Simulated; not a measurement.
# Rb2Te3: one candidate structure, part 2 of 4

Where does Rb2Te3 go from the start given, Ga3Ni2 type (P-3m1, No. 164)?

DFT PBE, scalar-relativistic, plane waves, PAW.

### 3 A loose first relaxation (candidate A)

input.yaml reads:

```yaml
crystal:
  lattice:
    - [5.8121709579, 0.0, 0.0]
    - [-2.906085479, 5.0334877007, 0.0]
    - [0.0, 0.0, 7.0176604326]
  atoms:
    - { symbol: Rb, position: [0.3333333333, 0.6666666667, 0.138] }
    - { symbol: Rb, position: [0.6666666667, 0.3333333333, 0.862] }
    - { symbol: Te, position: [0.0, 0.0, 0.0] }
    - { symbol: Te, position: [0.3333333333, 0.6666666667, 0.625] }
    - { symbol: Te, position: [0.6666666667, 0.3333333333, 0.375] }
basis:
  ecutwfc: 420
kpoints:
  mp_grid: { grid: [3, 3, 4] }
hamiltonian:
  xc: pbe
scf:
  occupations: { method: gaussian, width: 0.1 }
  lower_state_search: "off"
output:
  forces: true
  stress: true
  eigenvalues: true
relax:
  adjacent_minimum: "off"
  f_tol: 0.04
  max_steps: 70
  cell: { stress_tol: 0.4 }
```

The run is started by

```console
$ dft run input.yaml --threads 1 --pin off --max-ram 2560MiB --backend cpu --events-out ev --progress --plain --runs-dir out
```

The program printed:

```text
Warning: RAYON_NUM_THREADS=1 ignored (pool sized by the plan → 1); use --threads N
Engine: dft, x86_64-unknown-linux-gnu
Pseudopotentials: kind: paw
Pseudopotential: Rb, paw, valence charge 9, recommended cutoff 420 eV (normal), Rb.paw
Pseudopotential: Te, paw, valence charge 16, recommended cutoff 420 eV (normal), Te.paw
Functional definition: PBE
  parameter kappa = 0.804
  parameter beta = 0.06672455060314922
  exchange = pbe_x(kappa = kappa, mu = beta*pi^2/3)
  correlation = pbe_c(beta = beta)
Crystal: 5 atoms, lattice volume = 205.305 Å³
Basis set: ecut = 420 eV, 4043 PW (Γ), exchange–correlation on 80×80×96 points (8 copies of the dense FFT grid, shifted against one another)
Bands: 40, of which v1, the nominal top of the filled ones, is band 33 counted from 1 (32 counted from 0)
Symmetry: 12 space group operations
Space group: P-3m1 (ITA 164), of the structure as read, at distance tolerance 5.9e-5 Å
k-points: 10 of 36
Non-local potential: Rb, projectors of the file, l = 0: 3, l = 1: 2, l = 2: 2
Non-local potential: Te, projectors of the file, l = 0: 2, l = 1: 2, l = 2: 2, l = 3: 2
PAW form: soft (Blöchl's): semilocal exchange-correlation on the pseudo side does not see the compensation charge
PAW one-centre angular grid: Rb, 110 points (default); XC on 64 Gauss nodes
PAW one-centre angular grid: Te, 590 points (default); XC on 64 Gauss nodes
Initial density: superposition of atomic densities (neutral atoms: chi_scale 0, normalization atom), corrected by the library's trained network
Initial wavefunctions: pseudopotential atomic-orbital guess
Functional: x = pbe(κ = 0.804, μ = 0.2195149727645171), c = pbe(β = 0.06672455060314922)
SCF iter   1: F=—  HF=-27475.361993 eV  |F-HF|=—  |Δ(HF+E_count)|=         —  Δρ=1.93e-3  dr2=1.54e-2  ethr=1.77e-3  ⟨swp⟩=9.9  Hψ=1813  notcnv=0  defer=6
preconditioner: auto → LDOS  [metal: Δε(μ)=0.024 eV  Ē_g=10.133 eV  σ=0.100 eV  W_gap=0.13  n_scr=40 (ndim 8)  ℏωp=14.7 eV  f_vac=0.074  D(μ)=9.51/eV (n_scr^D=84)  β→1.0]
SCF iter   2: F=—  HF=-27475.361215 eV  |F-HF|=—  |Δ(HF+E_count)|=   7.78e-4  Δρ=9.15e-4  dr2=3.85e-3  ethr=2.33e-5  ⟨swp⟩=2.0  Hψ=661  notcnv=0  defer=9
SCF iter   3: F=—  HF=-27475.361241 eV  |F-HF|=—  |Δ(HF+E_count)|=   2.53e-5  Δρ=3.47e-4  dr2=8.40e-4  ethr=5.84e-6  ⟨swp⟩=2.0  Hψ=457  notcnv=0  defer=9
SCF iter   4: F=—  HF=-27475.361132 eV  |F-HF|=—  |Δ(HF+E_count)|=   1.09e-4  Δρ=1.27e-4  dr2=4.22e-5  ethr=1.27e-6  ⟨swp⟩=2.8  Hψ=705  notcnv=0  defer=9
SCF iter   5: F=—  HF=-27475.361162 eV  |F-HF|=—  |Δ(HF+E_count)|=   3.06e-5  Δρ=4.29e-5  dr2=7.01e-6  ethr=6.40e-8  ⟨swp⟩=2.0  Hψ=722  notcnv=0  defer=9
SCF iter   6: F=—  HF=-27475.361165 eV  |F-HF|=—  |Δ(HF+E_count)|=   2.18e-6  Δρ=1.05e-5  dr2=3.68e-7  ethr=1.06e-8  ⟨swp⟩=2.0  Hψ=683  notcnv=0  defer=9
SCF iter   7: F=-27475.361165 eV  HF=-27475.361165 eV  |F-HF|=2.82e-8  |Δ(HF+E_count)|=   1.28e-7  Δρ=3.85e-6  dr2=6.58e-8  ethr=1.52e-10  ⟨swp⟩=12.4  Hψ=1926  notcnv=0
SCF 1 converged in 7 iterations: F = -27475.361165 eV  dr2 = 6.58e-8
relax step   1: F+E_penalty+E_count = -27475.36116472 eV  Δ(F+E_penalty+E_count) = +0.000e0 eV  max|allowed force component| = 3.202e-1 eV/Å  Δτ_max = 0.0000 Å  P = +0.780 GPa  Ω = 205.305 Å³  (7 SCF iters, dr2 threshold 1.00e-7 eV, accepted)
Crystal: 5 atoms, lattice volume = 209.705 Å³
Basis set: ecut = 420 eV, 4103 PW (Γ), exchange–correlation on 80×80×96 points (8 copies of the dense FFT grid, shifted against one another)
Initial density: handed on by an earlier stage of this run
Initial wavefunctions: those handed on with the density
iter 1 solved again at ethr=1.50e-4 eV; its pass at ethr=3.10e-3 eV (dr2=9.89e-2 eV) is discarded
SCF iter   1: F=—  HF=-27475.447240 eV  |F-HF|=—  |Δ(HF+E_count)|=         —  Δρ=3.53e-3  dr2=9.89e-2  ethr=1.50e-4  ⟨swp⟩=2.1  Hψ=2308  notcnv=0
preconditioner: auto → LDOS  [metal: Δε(μ)=0.027 eV  Ē_g=10.059 eV  σ=0.100 eV  W_gap=0.15  n_scr=40 (ndim 8)  ℏωp=14.5 eV  f_vac=0.074  D(μ)=10.21/eV (n_scr^D=96)  β→1.0]
SCF iter   2: F=—  HF=-27475.439065 eV  |F-HF|=—  |Δ(HF+E_count)|=   8.17e-3  Δρ=1.85e-3  dr2=1.94e-2  ethr=1.50e-4  ⟨swp⟩=2.5  Hψ=740  notcnv=0
SCF iter   3: F=—  HF=-27475.437241 eV  |F-HF|=—  |Δ(HF+E_count)|=   1.82e-3  Δρ=1.24e-3  dr2=7.06e-3  ethr=2.94e-5  ⟨swp⟩=2.0  Hψ=735  notcnv=0
SCF iter   4: F=—  HF=-27475.435849 eV  |F-HF|=—  |Δ(HF+E_count)|=   1.39e-3  Δρ=2.89e-4  dr2=3.39e-4  ethr=1.07e-5  ⟨swp⟩=2.0  Hψ=730  notcnv=0
SCF iter   5: F=—  HF=-27475.435900 eV  |F-HF|=—  |Δ(HF+E_count)|=   5.14e-5  Δρ=7.74e-5  dr2=2.01e-5  ethr=5.13e-7  ⟨swp⟩=2.3  Hψ=740  notcnv=0
SCF iter   6: F=—  HF=-27475.435907 eV  |F-HF|=—  |Δ(HF+E_count)|=   6.42e-6  Δρ=2.41e-5  dr2=1.90e-6  ethr=3.05e-8  ⟨swp⟩=2.0  Hψ=571  notcnv=0
SCF iter   7: F=-27475.435907 eV  HF=-27475.435907 eV  |F-HF|=5.68e-8  |Δ(HF+E_count)|=   3.97e-7  Δρ=7.54e-6  dr2=1.90e-7  ethr=7.58e-10  ⟨swp⟩=8.4  Hψ=1856  notcnv=0
SCF 2 converged in 7 iterations: F = -27475.435907 eV  dr2 = 1.90e-7
relax step   2: F+E_penalty+E_count = -27475.43590714 eV  Δ(F+E_penalty+E_count) = -7.474e-2 eV  max|allowed force component| = 2.885e-1 eV/Å  Δτ_max = 0.0623 Å  P = +0.424 GPa  Ω = 209.705 Å³  energy of the carried Pulay correction = -2.934e-4 eV  (7 SCF iters, dr2 threshold 5.00e-7 eV, accepted)
Crystal: 5 atoms, lattice volume = 217.016 Å³
Basis set: ecut = 420 eV, 4237 PW (Γ), exchange–correlation on 80×80×96 points (8 copies of the dense FFT grid, shifted against one another)
iter 1 solved again at ethr=1.93e-3 eV; its pass at ethr=3.10e-3 eV (dr2=1.27e0 eV) is discarded
SCF iter   1: F=—  HF=-27475.805074 eV  |F-HF|=—  |Δ(HF+E_count)|=         —  Δρ=1.16e-2  dr2=1.28e0  ethr=1.93e-3  ⟨swp⟩=1.3  Hψ=2308  notcnv=0
preconditioner: auto → LDOS  [metal: Δε(μ)=0.093 eV  Ē_g=10.041 eV  σ=0.100 eV  W_gap=0.48  n_scr=40 (ndim 8)  ℏωp=14.3 eV  f_vac=0.075  D(μ)=3.73/eV (n_scr^D=22)  β→1.0]
SCF iter   2: F=—  HF=-27475.715352 eV  |F-HF|=—  |Δ(HF+E_count)|=   8.97e-2  Δρ=1.09e-2  dr2=9.75e-1  ethr=1.93e-3  ⟨swp⟩=4.1  Hψ=864  notcnv=0
SCF iter   3: F=—  HF=-27475.631941 eV  |F-HF|=—  |Δ(HF+E_count)|=   8.34e-2  Δρ=2.27e-3  dr2=5.64e-2  ethr=1.48e-3  ⟨swp⟩=2.8  Hψ=536  notcnv=0  defer=9
SCF iter   4: F=—  HF=-27475.627612 eV  |F-HF|=—  |Δ(HF+E_count)|=   4.33e-3  Δρ=7.80e-4  dr2=6.28e-3  ethr=8.55e-5  ⟨swp⟩=1.8  Hψ=398  notcnv=0  defer=12
SCF iter   5: F=—  HF=-27475.626949 eV  |F-HF|=—  |Δ(HF+E_count)|=   6.63e-4  Δρ=2.08e-4  dr2=1.93e-4  ethr=9.51e-6  ⟨swp⟩=1.1  Hψ=389  notcnv=0  defer=12
SCF iter   6: F=—  HF=-27475.627032 eV  |F-HF|=—  |Δ(HF+E_count)|=   8.30e-5  Δρ=1.05e-4  dr2=7.20e-5  ethr=2.92e-7  ⟨swp⟩=2.1  Hψ=572  notcnv=0  defer=11
SCF iter   7: F=—  HF=-27475.627027 eV  |F-HF|=—  |Δ(HF+E_count)|=   4.63e-6  Δρ=2.31e-5  dr2=1.89e-6  ethr=1.09e-7  ⟨swp⟩=2.0  Hψ=451  notcnv=0  defer=12
SCF iter   8: F=-27475.627027 eV  HF=-27475.627027 eV  |F-HF|=2.80e-8  |Δ(HF+E_count)|=   6.59e-8  Δρ=5.93e-6  dr2=8.75e-8  ethr=7.58e-10  ⟨swp⟩=12.2  Hψ=1992  notcnv=0
SCF 3 converged in 8 iterations: F = -27475.627027 eV  dr2 = 8.75e-8
relax step   3: F+E_penalty+E_count = -27475.62702720 eV  Δ(F+E_penalty+E_count) = -1.911e-1 eV  max|allowed force component| = 2.735e-1 eV/Å  Δτ_max = 0.1934 Å  P = +0.087 GPa  Ω = 217.016 Å³  energy of the carried Pulay correction = -7.675e-4 eV  (8 SCF iters, dr2 threshold 5.00e-7 eV, accepted)
[... from here on, the SCF cycles and remarks between the steps are left out ...]
relax step   4: F+E_penalty+E_count = -27475.83075123 eV  Δ(F+E_penalty+E_count) = -2.037e-1 eV  max|allowed force component| = 1.310e-1 eV/Å  Δτ_max = 0.1937 Å  P = +0.190 GPa  Ω = 223.262 Å³  energy of the carried Pulay correction = -1.160e-3 eV  (8 SCF iters, dr2 threshold 5.00e-7 eV, accepted)
relax step   5: F+E_penalty+E_count = -27475.97303626 eV  Δ(F+E_penalty+E_count) = -1.423e-1 eV  max|allowed force component| = 2.246e-1 eV/Å  Δτ_max = 0.0876 Å  P = +0.294 GPa  Ω = 227.289 Å³  energy of the carried Pulay correction = -1.407e-3 eV  (7 SCF iters, dr2 threshold 5.00e-7 eV, accepted)
relax step   6: F+E_penalty+E_count = -27476.00329830 eV  Δ(F+E_penalty+E_count) = -3.026e-2 eV  max|allowed force component| = 6.802e-1 eV/Å  Δτ_max = 0.1895 Å  P = +1.066 GPa  Ω = 229.215 Å³  energy of the carried Pulay correction = -1.523e-3 eV  (9 SCF iters, dr2 threshold 5.00e-7 eV, accepted)
relax step   7: F+E_penalty+E_count = -27476.16230214 eV  Δ(F+E_penalty+E_count) = -1.590e-1 eV  max|allowed force component| = 3.470e-1 eV/Å  Δτ_max = 0.0540 Å  P = +0.585 GPa  Ω = 232.382 Å³  energy of the carried Pulay correction = -1.712e-3 eV  (9 SCF iters, dr2 threshold 5.00e-7 eV, accepted)
relax step   8: F+E_penalty+E_count = -27476.26796391 eV  Δ(F+E_penalty+E_count) = -1.057e-1 eV  max|allowed force component| = 2.669e-1 eV/Å  Δτ_max = 0.1668 Å  P = -0.104 GPa  Ω = 233.064 Å³  energy of the carried Pulay correction = -1.753e-3 eV  (9 SCF iters, dr2 threshold 5.00e-7 eV, accepted)
relax step   9: F+E_penalty+E_count = -27476.28365616 eV  Δ(F+E_penalty+E_count) = -1.569e-2 eV  max|allowed force component| = 3.861e-2 eV/Å  Δτ_max = 0.0460 Å  P = -0.198 GPa  Ω = 233.842 Å³  energy of the carried Pulay correction = -1.799e-3 eV  (9 SCF iters, dr2 threshold 5.00e-7 eV, accepted)
relax step  10: F+E_penalty+E_count = -27476.28058934 eV  Δ(F+E_penalty+E_count) = +3.067e-3 eV  max|allowed force component| = 1.050e-1 eV/Å  Δτ_max = 0.0209 Å  P = +0.207 GPa  Ω = 231.449 Å³  energy of the carried Pulay correction = -1.657e-3 eV  (7 SCF iters, dr2 threshold 5.00e-7 eV, rejected (line search))
relax step  11: F+E_penalty+E_count = -27476.28868199 eV  Δ(F+E_penalty+E_count) = -5.026e-3 eV  max|allowed force component| = 5.323e-3 eV/Å  Δτ_max = 0.0119 Å  P = -0.000 GPa  Ω = 232.688 Å³  energy of the carried Pulay correction = -1.731e-3 eV  (9 SCF iters, accepted)
relax step  12: F+E_penalty+E_count = -27476.46067850 eV  Δ(F+E_penalty+E_count) = -1.720e-1 eV  max|allowed force component| = 7.628e-3 eV/Å  Δτ_max = 0.0000 Å  P = +1.008 GPa  Ω = 232.688 Å³  stress off target by 2.75e0 GPa  SCF on the basis re-selected at this cell (its energy is not comparable with the rows above)  (8 SCF iters)
relax step  13: F+E_penalty+E_count = -27476.53387399 eV  Δ(F+E_penalty+E_count) = -7.320e-2 eV  max|allowed force component| = 1.022e-2 eV/Å  Δτ_max = 0.0232 Å  P = +0.962 GPa  Ω = 234.833 Å³  energy of the carried Pulay correction = -1.111e-4 eV  (8 SCF iters, dr2 threshold 5.00e-7 eV, accepted)
relax step  14: F+E_penalty+E_count = -27476.63166287 eV  Δ(F+E_penalty+E_count) = -9.779e-2 eV  max|allowed force component| = 1.986e-2 eV/Å  Δτ_max = 0.0241 Å  P = +0.692 GPa  Ω = 240.165 Å³  energy of the carried Pulay correction = -4.067e-4 eV  (8 SCF iters, dr2 threshold 5.00e-7 eV, accepted)
relax step  15: F+E_penalty+E_count = -27476.74232779 eV  Δ(F+E_penalty+E_count) = -1.107e-1 eV  max|allowed force component| = 2.304e-2 eV/Å  Δτ_max = 0.0363 Å  P = +0.498 GPa  Ω = 245.691 Å³  energy of the carried Pulay correction = -6.935e-4 eV  (13 SCF iters, dr2 threshold 5.00e-7 eV, accepted)
relax step  16: F+E_penalty+E_count = -27476.82623581 eV  Δ(F+E_penalty+E_count) = -8.391e-2 eV  max|allowed force component| = 5.271e-2 eV/Å  Δτ_max = 0.0328 Å  P = +0.341 GPa  Ω = 249.875 Å³  energy of the carried Pulay correction = -8.934e-4 eV  (12 SCF iters, dr2 threshold 5.00e-7 eV, accepted)
relax step  17: F+E_penalty+E_count = -27476.86546710 eV  Δ(F+E_penalty+E_count) = -3.923e-2 eV  max|allowed force component| = 2.296e-1 eV/Å  Δτ_max = 0.0557 Å  P = +0.317 GPa  Ω = 253.883 Å³  energy of the carried Pulay correction = -1.078e-3 eV  (12 SCF iters, dr2 threshold 5.00e-7 eV, accepted)
relax step  18: F+E_penalty+E_count = -27476.89333527 eV  Δ(F+E_penalty+E_count) = -2.787e-2 eV  max|allowed force component| = 2.724e-2 eV/Å  Δτ_max = 0.0121 Å  P = -0.068 GPa  Ω = 260.530 Å³  energy of the carried Pulay correction = -1.410e-3 eV  (8 SCF iters, dr2 threshold 5.00e-7 eV, accepted)
Basis set: ecut = 420 eV, 5143 PW (Γ), exchange–correlation on 72×72×150 points (8 copies of the dense FFT grid, shifted against one another)
iter 1 solved again at ethr=1.06e-6 eV; its pass at ethr=3.10e-3 eV (dr2=7.01e-4 eV) is discarded
SCF iter   1: F=—  HF=-27476.899751 eV  |F-HF|=—  |Δ(HF+E_count)|=         —  Δρ=4.32e-4  dr2=5.45e-5  ethr=1.06e-6  ⟨swp⟩=3.1  Hψ=2850  notcnv=0
preconditioner: auto → LDOS  [metal: Δε(μ)=0.011 eV  Ē_g=10.004 eV  σ=0.100 eV  W_gap=0.06  n_scr=36 (ndim 8)  ℏωp=13.0 eV  f_vac=0.211  D(μ)=9.42/eV (n_scr^D=68)  β→1.0]
SCF iter   2: F=—  HF=-27476.914557 eV  |F-HF|=—  |Δ(HF+E_count)|=   1.48e-2  Δρ=6.46e-5  dr2=1.16e-5  ethr=8.25e-8  ⟨swp⟩=2.1  Hψ=740  notcnv=0
SCF iter   3: F=—  HF=-27476.914542 eV  |F-HF|=—  |Δ(HF+E_count)|=   1.54e-5  Δρ=1.81e-5  dr2=5.13e-7  ethr=1.76e-8  ⟨swp⟩=2.0  Hψ=739  notcnv=0
SCF iter   4: F=—  HF=-27476.914555 eV  |F-HF|=—  |Δ(HF+E_count)|=   1.35e-5  Δρ=4.06e-6  dr2=1.46e-7  ethr=7.77e-10  ⟨swp⟩=2.0  Hψ=737  notcnv=0
SCF iter   5: F=—  HF=-27476.914555 eV  |F-HF|=—  |Δ(HF+E_count)|=   8.93e-8  Δρ=1.47e-6  dr2=1.40e-8  ethr=2.21e-10  ⟨swp⟩=2.0  Hψ=428  notcnv=0
SCF iter   6: F=—  HF=-27476.914555 eV  |F-HF|=—  |Δ(HF+E_count)|=   5.91e-9  Δρ=1.10e-6  dr2=8.80e-9  ethr=4.85e-12  ⟨swp⟩=7.3  Hψ=1680  notcnv=0
SCF iter   7: F=-27476.914555 eV  HF=-27476.914555 eV  |F-HF|=3.31e-10  |Δ(HF+E_count)|=   7.12e-9  Δρ=4.54e-7  dr2=1.77e-9  ethr=4.85e-12  ⟨swp⟩=3.3  Hψ=1389  notcnv=0
SCF 19 converged in 7 iterations: F = -27476.914555 eV  dr2 = 1.77e-9
relax step  19: F+E_penalty+E_count = -27476.91455522 eV  Δ(F+E_penalty+E_count) = -2.122e-2 eV  max|allowed force component| = 2.790e-2 eV/Å  Δτ_max = 0.0000 Å  P = +0.085 GPa  Ω = 260.530 Å³  stress off target by 3.19e-1 GPa  SCF on the basis re-selected at this cell (its energy is not comparable with the rows above)  (7 SCF iters)
basis re-selected at this cell: Δ(F+E_penalty+E_count) = -2.122e-2 eV, ΔP = +0.154 GPa vs the last step (what re-selecting the basis moved, of the pressure what is left beyond the Pulay correction that the steps carried, after the strain that the cell walked since its last selection, with what the two solves' SCF thresholds leave and, on support functions, any second-order correction that the steps lacked; it is no measure of the basis error at this ecutwfc). The dense FFT grid was sized anew with the basis: this SCF ran on 36×36×75 points, the steps before it on 40×40×64, so part of this shift can come from that change (see relax.cell in the input reference). This SCF's stress stands 3.19e-1 GPa from its target on what of the cell is left free (relax.cell.stress_tol is 4.00e-1 GPa) and its largest allowed force component is 2.79e-2 eV/Å (relax.f_tol is 4.00e-2 eV/Å): within both
SCF converged after 7 iterations
Free energy (F): -27476.914555 eV
Harris-Foulkes:  -27476.914555 eV  (|F-HF|=3.31e-10)
Internal energy: -27476.867522 eV  (E = F + TS)
E sigma→0 (E₀):  -27476.891038 eV
Entropy (-TS):   -0.047034 eV (-9.407 meV/atom)
Fermi energy:    3.322719 eV
--- Per-component energies (eV) ---
  E_band       = -1179.614580
  E_kinetic    = 925.049438
  E_local      = -6950.100509  (includes V_loc(G=0)·N_el)
  E_nonlocal   = -584.430838
  E_hartree    = 3613.858098
  E_xc         = -632.702904
  E_vxc        = -584.120909  (∫ρ·V_xc dr)
  E_paw        = -19222.774326  (= ΣΔE_a)
  E_vpaw       = -1213.728131  (= ΣTr[D̂ρ^β])
  E_aug_tail   = -0.000544  (compensation charges beyond the density's cutoff)
  E_ewald      = -4625.765936
  E_smearing   = -0.047034  (= −TS)
  E_closure    = -0.000000  (closes the sum)
  Σ components = -27476.914555   (vs F -27476.914555, Δ=0.00e0)
--- Forces (eV/Å), atoms counted from 1 ---
  atom   1  Rb     0.00000000     0.00000000    -0.02120603
  atom   2  Rb     0.00000000    -0.00000000     0.02120603
  atom   3  Te     0.00000000    -0.00000000     0.00000000
  atom   4  Te    -0.00000000     0.00000000     0.02790423
  atom   5  Te     0.00000000    -0.00000000    -0.02790423
  max |Σ_I F_I| component: 2.31e-18 eV/Å
--- Stress (GPa, compression-positive) ---
       -0.031421       0.000000      -0.000000
        0.000000      -0.031421      -0.000000
       -0.000000       0.000000       0.318847
  P = ⅓ Tr σ = 0.0853 GPa (0.853 kbar)
--- Band table (eV; the first three rows and the last of 10) ---
  k-point 0: bands = ["-33.7078", "-33.7078", "-33.6777", "-33.6777", "-33.4817", "-33.4817", "-33.4719", "-33.4719", "-33.4223", "-33.3934", "-31.4530", "-31.4530", "-31.3904", "-31.3904", "-31.3660", "-23.0709", "-23.0681", "-8.9448", "-7.2841", "-7.1792", "-7.1685", "-7.1685", "-7.1633", "-7.1633", "-5.5151", "-5.4149", "-0.0985", "-0.0985", "0.5558", "2.7596", "3.1651", "3.3221", "3.3221", "3.4077", "3.4077", "5.8556", "7.8686", "8.1755", "8.6563", "8.6563"]
  k-point 1: bands = ["-33.7078", "-33.7078", "-33.6777", "-33.6777", "-33.4817", "-33.4817", "-33.4719", "-33.4719", "-33.4223", "-33.3934", "-31.4530", "-31.4530", "-31.3904", "-31.3904", "-31.3660", "-23.0709", "-23.0681", "-8.9443", "-7.3111", "-7.1684", "-7.1684", "-7.1634", "-7.1634", "-7.1501", "-5.5159", "-5.4171", "-0.0986", "-0.0986", "0.5662", "2.6661", "3.2346", "3.3334", "3.3334", "3.3966", "3.3966", "6.0772", "7.5424", "8.0707", "8.7218", "8.7218"]
  k-point 2: bands = ["-33.7078", "-33.7078", "-33.6777", "-33.6777", "-33.4817", "-33.4817", "-33.4719", "-33.4719", "-33.4223", "-33.3934", "-31.4530", "-31.4530", "-31.3904", "-31.3904", "-31.3660", "-23.0708", "-23.0682", "-8.9439", "-7.3307", "-7.1682", "-7.1682", "-7.1636", "-7.1636", "-7.1285", "-5.5168", "-5.4193", "-0.0986", "-0.0986", "0.5767", "2.5920", "3.2845", "3.3521", "3.3521", "3.3781", "3.3781", "6.5128", "6.9424", "8.1132", "8.7396", "8.7396"]
  k-point 9: bands = ["-33.7255", "-33.6932", "-33.6932", "-33.6591", "-33.4831", "-33.4789", "-33.4789", "-33.4712", "-33.4052", "-33.4052", "-31.4529", "-31.4529", "-31.3904", "-31.3904", "-31.3660", "-23.0676", "-23.0676", "-7.6752", "-7.6752", "-7.3232", "-7.2006", "-7.1947", "-7.1947", "-7.1230", "-7.1230", "-5.3127", "-1.1241", "1.2657", "1.2657", "2.7948", "2.7948", "2.9731", "2.9731", "3.1324", "5.5353", "7.4715", "7.5590", "7.7889", "7.7889", "8.9309"]
--- Relaxed structure (17 steps of the walk, 16 accepted, 2 SCFs on fresh bases) ---
  F+E_penalty+E_count = -27476.91455522 eV   max|allowed force component| = 2.790e-2 eV/Å   (the final SCF, on the basis selected at the relaxed cell)
  cell:  # Å, volume = 260.5305 Å³
    - [5.255984825828205, 2.610505540312585e-11, 2.4034843226041187e-33]
    - [-2.62799241293671, 4.5518163810597, -4.5978386302955395e-33]
    - [2.9019856699655475e-33, -4.734818724680631e-33, 10.889795661388215]
  atoms:
    - { symbol: Rb, position: [0.3333333333333333, 0.6666666666666666, 0.18172830269399542] }
    - { symbol: Rb, position: [0.6666666666666666, 0.3333333333333333, 0.8182716973060046] }
    - { symbol: Te, position: [-1.8597962366684304e-34, 4.942218317569548e-35, -1.3348475407500098e-18] }
    - { symbol: Te, position: [0.3333333333333333, 0.6666666666666666, 0.5241362770498073] }
    - { symbol: Te, position: [0.6666666666666666, 0.3333333333333333, 0.47586372295019286] }
```

Wall time 58 s (1 thread of Intel Xeon 6975P-C (Granite Rapids), shared host); peak memory 0.54 GiB.

Relaxation path:

```
step  E - E(step 1) (eV/cell)  largest force component (eV/Å)  pressure (GPa)  volume (Å³)
   1                   0.0000                          0.3202            0.78       205.31
   2                  -0.0747                          0.2885            0.42       209.71
   3                  -0.2659                          0.2735            0.09       217.02
   4                  -0.4696                          0.1310            0.19       223.26
   5                  -0.6119                          0.2246            0.29       227.29
   6                  -0.6421                          0.6802            1.07       229.21
   7                  -0.8011                          0.3470            0.58       232.38
   8                  -0.9068                          0.2669           -0.10       233.06
   9                  -0.9225                          0.0386           -0.20       233.84
  10                  -0.9194                          0.1050            0.21       231.45
  11                  -0.9275                          0.0053            0.00       232.69
  12                  -1.0995                          0.0076            1.01       232.69
  13                  -1.1727                          0.0102            0.96       234.83
  14                  -1.2705                          0.0199            0.69       240.17
  15                  -1.3812                          0.0230            0.50       245.69
  16                  -1.4651                          0.0527            0.34       249.87
  17                  -1.5043                          0.2296            0.32       253.88
  18                  -1.5322                          0.0272           -0.07       260.53
  19                  -1.5534                          0.0279            0.09       260.53
```

Step 1 is the start. Steps 12, 19 each repeat the geometry before them on a plane-wave basis chosen anew, so the energy can jump there without any move. Step 10 was tried and not accepted.

|  | before | after | change |
| --- | --- | --- | --- |
| a (Å) | 5.812 | 5.256 | -9.6 % |
| b (Å) | 5.812 | 5.256 | -9.6 % |
| c (Å) | 7.018 | 10.890 | +55.2 % |
| volume (Å³/atom) | 41.06 | 52.11 | +26.9 % |
| shortest distance (Å) | 3.418 | 3.080 | -9.9 % |
| space group (0.01 Å) | P-3m1 | P-3m1 | same |

Forces and stress were held to the start's 12 operations: a distortion of lower symmetry was not tested.

[end of part 2 of 4]
